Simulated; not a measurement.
# NaCl: properties of a relaxed candidate, part 2 of 4

The task, for NaCl: measure the bulk modulus from energies at several volumes.

DFT PBE, scalar-relativistic, plane waves, PAW. Earlier steps stand in the parts before.

### Step 3. The cell scaled to 1.03 of its volume

The input, input.yaml:

```yaml
crystal:
  lattice:
    - [-1.8691521738, 1.8691521738, 6.8933836414]
    - [1.8691521738, -1.8691521738, 6.8933836414]
    - [1.8691521738, 1.8691521738, -6.8933836414]
  atoms:
    - { symbol: Na, position: [0.2933033381, 0.2933033381, 0.0] }
    - { symbol: Na, position: [0.0433033381, 0.5433033381, 0.5] }
    - { symbol: Cl, position: [0.7066966619, 0.7066966619, 0.0] }
    - { symbol: Cl, position: [0.4566966619, 0.9566966619, 0.5] }
basis:
  ecutwfc: 420
kpoints:
  mp_grid: { grid: [10, 10, 10] }
hamiltonian:
  xc: pbe
scf:
  occupations: { method: gaussian, width: 0.02 }
output:
  forces: true
  stress: true
  eigenvalues: true
relax:
  adjacent_minimum: "off"
  f_tol: 0.01
  max_steps: 30
  cell: { stress_tol: 0.1, fix: [volume] }
```

Command:

```console
> dft run input.yaml --threads 1 --pin off --max-ram 2560MiB --backend cpu --events-out ev --progress --plain --runs-dir out
```

The log of the run:

```text
Warning: RAYON_NUM_THREADS=1 ignored (pool sized by the plan → 1); use --threads N
basis.fft_grid_basis auto: the FFT boxes are laid along the combinations [[1, 0, 1], [0, 1, 1], [0, 0, 1]] of the cell's own vectors, 3.738, 3.738 and 7.383 Å long. The dense box has 25×25×50 points. Along the cell's own vectors, as sized, it would have 50×50×50, 4.00 times as many. Of the 8 symmetry operations that the crystal satisfies within crystal.symmetry.tolerance (time reversal apart; of a slab, those that keep its plane) the dense box along the cell's own vectors carries 8, and the one as laid loses 6 of those. basis.fft_grid_basis: typed keeps the cell's own vectors: state it where this run's energies or levels are differenced outside the engine with another run's, or held beside a run that keeps those vectors.
Engine: dft, aarch64-unknown-linux-gnu
Pseudopotentials: kind: paw
Pseudopotential: Na, paw, valence charge 9, recommended cutoff 420 eV (normal), Na.paw
Pseudopotential: Cl, paw, valence charge 7, recommended cutoff 420 eV (normal), Cl.paw
Functional definition: PBE
  parameter kappa = 0.804
  parameter beta = 0.06672455060314922
  exchange = pbe_x(kappa = kappa, mu = beta*pi^2/3)
  correlation = pbe_c(beta = beta)
Crystal: 4 atoms, lattice volume = 96.334 Å³
Basis set: ecut = 420 eV, 1891 PW (Γ), FFT grids on a1+a3, a2+a3, a3, exchange–correlation on 50×50×100 points (8 copies of the dense FFT grid, shifted against one another)
Bands: 20, of which v1, the nominal top of the filled ones, is band 16 counted from 1 (15 counted from 0)
Symmetry: 8 space group operations
Space group: I41md (ITA 109), of the structure as read, at distance tolerance 4.6e-5 Å
k-points: 102 of 1000 (time reversal used)
Non-local potential: Na, projectors of the file, l = 0: 3, l = 1: 2, l = 2: 1
Non-local potential: Cl, projectors of the file, l = 0: 2, l = 1: 2, l = 2: 2
PAW form: soft (Blöchl's): semilocal exchange-correlation on the pseudo side does not see the compensation charge
PAW one-centre angular grid: Na, 110 points (default); XC on 64 Gauss nodes
PAW one-centre angular grid: Cl, 110 points (default); XC on 64 Gauss nodes
Initial density: superposition of atomic densities (neutral atoms: chi_scale 0, normalization atom), corrected by the library's trained network
Initial wavefunctions: pseudopotential atomic-orbital guess
Functional: x = pbe(κ = 0.804, μ = 0.2195149727645171), c = pbe(β = 0.06672455060314922)
SCF iter   1: F=—  HF=-5138.779648 eV  |F-HF|=—  |Δ(HF+E_count)|=         —  Δρ=6.87e-4  dr2=4.98e-4  ethr=1.77e-3  ⟨swp⟩=6.1  Hψ=9088  notcnv=0
preconditioner: auto → Resta (q_TF=auto, 2.270 Å⁻¹)  ε∞=2.7  [insulator: Δε(μ)=4.327 eV  Ē_g=11.669 eV  σ=0.020 eV  W_gap=1.00  n_scr=20 (ndim 8)  ℏωp=15.1 eV  f_vac=0.094  D(μ)=0.00/eV (n_scr^D=0)  ε∞_Penn≈2.7]
SCF iter   2: F=—  HF=-5138.778284 eV  |F-HF|=—  |Δ(HF+E_count)|=   1.36e-3  Δρ=5.27e-4  dr2=2.88e-4  ethr=1.56e-6  ⟨swp⟩=2.3  Hψ=4903  notcnv=0
SCF iter   3: F=—  HF=-5138.778271 eV  |F-HF|=—  |Δ(HF+E_count)|=   1.32e-5  Δρ=3.14e-4  dr2=9.78e-5  ethr=9.01e-7  ⟨swp⟩=1.4  Hψ=2317  notcnv=0
SCF iter   4: F=—  HF=-5138.778321 eV  |F-HF|=—  |Δ(HF+E_count)|=   5.04e-5  Δρ=1.04e-4  dr2=1.14e-5  ethr=3.06e-7  ⟨swp⟩=2.0  Hψ=3022  notcnv=0
SCF iter   5: F=—  HF=-5138.778364 eV  |F-HF|=—  |Δ(HF+E_count)|=   4.28e-5  Δρ=1.14e-4  dr2=1.65e-5  ethr=3.56e-8  ⟨swp⟩=2.0  Hψ=3103  notcnv=0
SCF iter   6: F=—  HF=-5138.778360 eV  |F-HF|=—  |Δ(HF+E_count)|=   3.86e-6  Δρ=5.96e-5  dr2=4.57e-6  ethr=3.56e-8  ⟨swp⟩=2.3  Hψ=2631  notcnv=0
SCF iter   7: F=—  HF=-5138.778359 eV  |F-HF|=—  |Δ(HF+E_count)|=   1.28e-6  Δρ=1.88e-5  dr2=4.86e-7  ethr=1.43e-8  ⟨swp⟩=2.0  Hψ=2649  notcnv=0
SCF iter   8: F=-5138.778359 eV  HF=-5138.778359 eV  |F-HF|=2.60e-9  |Δ(HF+E_count)|=   1.33e-7  Δρ=1.99e-6  dr2=4.25e-9  ethr=3.13e-10  ⟨swp⟩=3.0  Hψ=7516  notcnv=0
SCF 1 converged in 8 iterations: F = -5138.778359 eV  dr2 = 4.25e-9
relax step   1: F+E_penalty+E_count = -5138.77835883 eV  Δ(F+E_penalty+E_count) = +0.000e0 eV  max|allowed force component| = 6.968e-3 eV/Å  Δτ_max = 0.0000 Å  P = -0.644 GPa  Ω = 96.334 Å³  fix = [volume]  reactions: volume -0.644 GPa  (8 SCF iters, dr2 threshold 1.00e-7 eV, accepted)
Initial density: handed on by an earlier stage of this run
Initial wavefunctions: pseudopotential atomic-orbital guess (no wavefunctions were taken with the density)
iter 1 solved again at ethr=1.44e-6 eV; its pass at ethr=3.10e-3 eV (dr2=4.61e-4 eV) is discarded
SCF iter   1: F=—  HF=-5138.778368 eV  |F-HF|=—  |Δ(HF+E_count)|=         —  Δρ=3.52e-6  dr2=4.01e-9  ethr=1.44e-6  ⟨swp⟩=2.4  Hψ=13767  notcnv=0
eigensolver tolerance schedule: the retry pair's looser diagonalisation over-reported the residual by 115042.03 of it (diagonalisation noise at an unbounded share of the residual, at the tolerance the schedule requests for it); recorded, not acted on — ethr = c·dr2/N_el stays at c = 1.0e-1
preconditioner: auto → Resta (q_TF=auto, 2.270 Å⁻¹)  ε∞=2.7  [insulator: Δε(μ)=4.343 eV  Ē_g=11.684 eV  σ=0.020 eV  W_gap=1.00  n_scr=20 (ndim 8)  ℏωp=15.1 eV  f_vac=0.093  D(μ)=0.00/eV (n_scr^D=0)  ε∞_Penn≈2.7]
SCF iter   2: F=—  HF=-5138.778359 eV  |F-HF|=—  |Δ(HF+E_count)|=   9.52e-6  Δρ=2.03e-6  dr2=3.55e-9  ethr=1.25e-11  ⟨swp⟩=4.0  Hψ=5557  notcnv=0
SCF iter   3: F=—  HF=-5138.778359 eV  |F-HF|=—  |Δ(HF+E_count)|=  5.78e-10  Δρ=1.21e-6  dr2=1.22e-9  ethr=1.11e-11  ⟨swp⟩=2.0  Hψ=2648  notcnv=0
SCF iter   4: F=-5138.778359 eV  HF=-5138.778359 eV  |F-HF|=2.27e-11  |Δ(HF+E_count)|=  2.09e-11  Δρ=2.93e-7  dr2=5.10e-11  ethr=1.00e-12  ⟨swp⟩=3.0  Hψ=7557  notcnv=0
SCF 2 converged in 4 iterations: F = -5138.778359 eV  dr2 = 5.10e-11
relax step   2: F+E_penalty+E_count = -5138.77835883 eV  Δ(F+E_penalty+E_count) = -1.560e-9 eV  max|allowed force component| = 6.966e-3 eV/Å  Δτ_max = 0.0000 Å  P = -0.644 GPa  Ω = 96.334 Å³  fix = [volume]  reactions: volume -0.644 GPa  stress off target by 7.16e-2 GPa on what of the cell is left free  SCF on the basis re-selected at this cell (its energy is not comparable with the rows above)  (4 SCF iters)
basis re-selected at this cell: Δ(F+E_penalty+E_count) = -1.560e-9 eV, ΔP = -0.000 GPa vs the last step (what re-selecting the basis moved, of the pressure what is left beyond the Pulay correction that the steps carried, after the strain that the cell walked since its last selection, with what the two solves' SCF thresholds leave and, on support functions, any second-order correction that the steps lacked; it is no measure of the basis error at this ecutwfc). This SCF's stress stands 7.16e-2 GPa from its target on what of the cell is left free (relax.cell.stress_tol is 1.00e-1 GPa) and its largest allowed force component is 6.97e-3 eV/Å (relax.f_tol is 1.00e-2 eV/Å): within both
SCF converged after 4 iterations
Free energy (F): -5138.778359 eV
Harris-Foulkes:  -5138.778359 eV  (|F-HF|=2.27e-11)
Internal energy: -5138.778359 eV  (E = F + TS)
E sigma→0 (E₀):  -5138.778359 eV
Fermi energy:    3.132519 eV
--- Per-component energies (eV) ---
  E_band       = -486.237478
  E_kinetic    = 564.888269
  E_local      = -3136.278666  (includes V_loc(G=0)·N_el)
  E_nonlocal   = 286.900547
  E_hartree    = 1108.957663
  E_xc         = -293.647373
  E_vxc        = -346.052894  (∫ρ·V_xc dr)
  E_paw        = -1845.031353  (= ΣΔE_a)
  E_vpaw       = -73.610027  (= ΣTr[D̂ρ^β])
  E_aug_tail   = 0.000095  (compensation charges beyond the density's cutoff)
  E_ewald      = -1824.567539
  E_smearing   = -0.000000  (= −TS)
  E_closure    = 0.000000  (closes the sum)
  Σ components = -5138.778359   (vs F -5138.778359, Δ=0.00e0)
--- Forces (eV/Å), atoms counted from 1 ---
  atom   1  Na     0.00000000     0.00000000    -0.00696679
  atom   2  Na     0.00000000     0.00000000    -0.00696679
  atom   3  Cl    -0.00000000    -0.00000000     0.00696612
  atom   4  Cl     0.00000000    -0.00000000     0.00696612
  max |Σ_I F_I| component: 1.34e-6 eV/Å
--- Stress (GPa, compression-positive) ---
       -0.679762       0.000000      -0.000000
        0.000000      -0.679762       0.000000
       -0.000000      -0.000000      -0.572321
  P = ⅓ Tr σ = -0.6439 GPa (-6.439 kbar)
--- Band table (eV; the first three rows and the last of 102) ---
  k-point 0: bands = ["-48.5900", "-48.5894", "-20.5254", "-20.5075", "-20.5075", "-20.5038", "-20.4789", "-20.4789", "-11.8245", "-11.5668", "-1.0636", "0.6489", "0.6489", "0.7176", "0.7780", "0.7780", "5.3040", "7.8658", "9.5937", "10.4009"]
  k-point 1: bands = ["-48.5899", "-48.5893", "-20.5241", "-20.5096", "-20.5093", "-20.5037", "-20.4811", "-20.4807", "-11.7813", "-11.5415", "-0.9708", "0.4226", "0.4836", "0.5433", "0.6290", "0.7793", "5.7924", "8.2770", "9.4899", "10.6263"]
  k-point 2: bands = ["-48.5895", "-48.5890", "-20.5207", "-20.5144", "-20.5138", "-20.5040", "-20.4863", "-20.4852", "-11.6692", "-11.4775", "-0.7270", "-0.0438", "0.1239", "0.1755", "0.2955", "0.7799", "6.8829", "8.7623", "9.6218", "10.5126"]
  k-point 101: bands = ["-48.5897", "-48.5897", "-20.5147", "-20.5147", "-20.5076", "-20.5076", "-20.4789", "-20.4789", "-11.6989", "-11.6989", "-0.2971", "-0.2971", "0.5848", "0.5848", "0.8484", "0.8484", "6.6304", "6.6304", "9.9184", "9.9184"]
--- Relaxed structure (1 steps of the walk, 1 accepted, 1 SCFs on fresh bases) ---
  F+E_penalty+E_count = -5138.77835883 eV   max|allowed force component| = 6.966e-3 eV/Å   (the final SCF, on the basis selected at the relaxed cell)
  cell:  # Å, volume = 96.3345 Å³
    - [-1.8691521738, 1.8691521738, 6.8933836414]
    - [1.8691521738, -1.8691521738, 6.8933836414]
    - [1.8691521738, 1.8691521738, -6.8933836414]
  atoms:
    - { symbol: Na, position: [0.2933033381, 0.2933033381, 0.0] }
    - { symbol: Na, position: [0.04330333810000002, 0.5433033381, 0.5] }
    - { symbol: Cl, position: [0.7066966619, 0.7066966619, 0.0] }
    - { symbol: Cl, position: [0.4566966619000001, 0.9566966619, 0.5] }
```

It took 31 s on 1 thread of Arm Neoverse V2, shared host; peak memory 0.47 GiB.

Step by step:

```csv
step,E - E(step 1) (eV/cell),largest force component (eV/Å),pressure (GPa),volume (Å³)
1,0.0000,0.0070,-0.64,96.33
2,0.0000,0.0070,-0.64,96.33
```

Step 1 is the start. Step 2 repeats the geometry before it on a plane-wave basis chosen anew for that cell, so its energy need not be comparable with the rows above.

Lengths and angles in the start's conventional setting:

|  | before | after | change |
| --- | --- | --- | --- |
| a (Å) | 3.738 | 3.738 | 0.0 % |
| b (Å) | 3.738 | 3.738 | 0.0 % |
| c (Å) | 13.787 | 13.787 | 0.0 % |
| volume (Å³/atom) | 24.08 | 24.08 | 0.0 % |
| shortest distance (Å) | 2.901 | 2.901 | 0.0 % |
| space group (0.01 Å) | I4_1md | I4_1md | same |

The run keeps the 8 symmetry operations of the start, so it could not have lowered the symmetry.

[end of part 2 of 4]
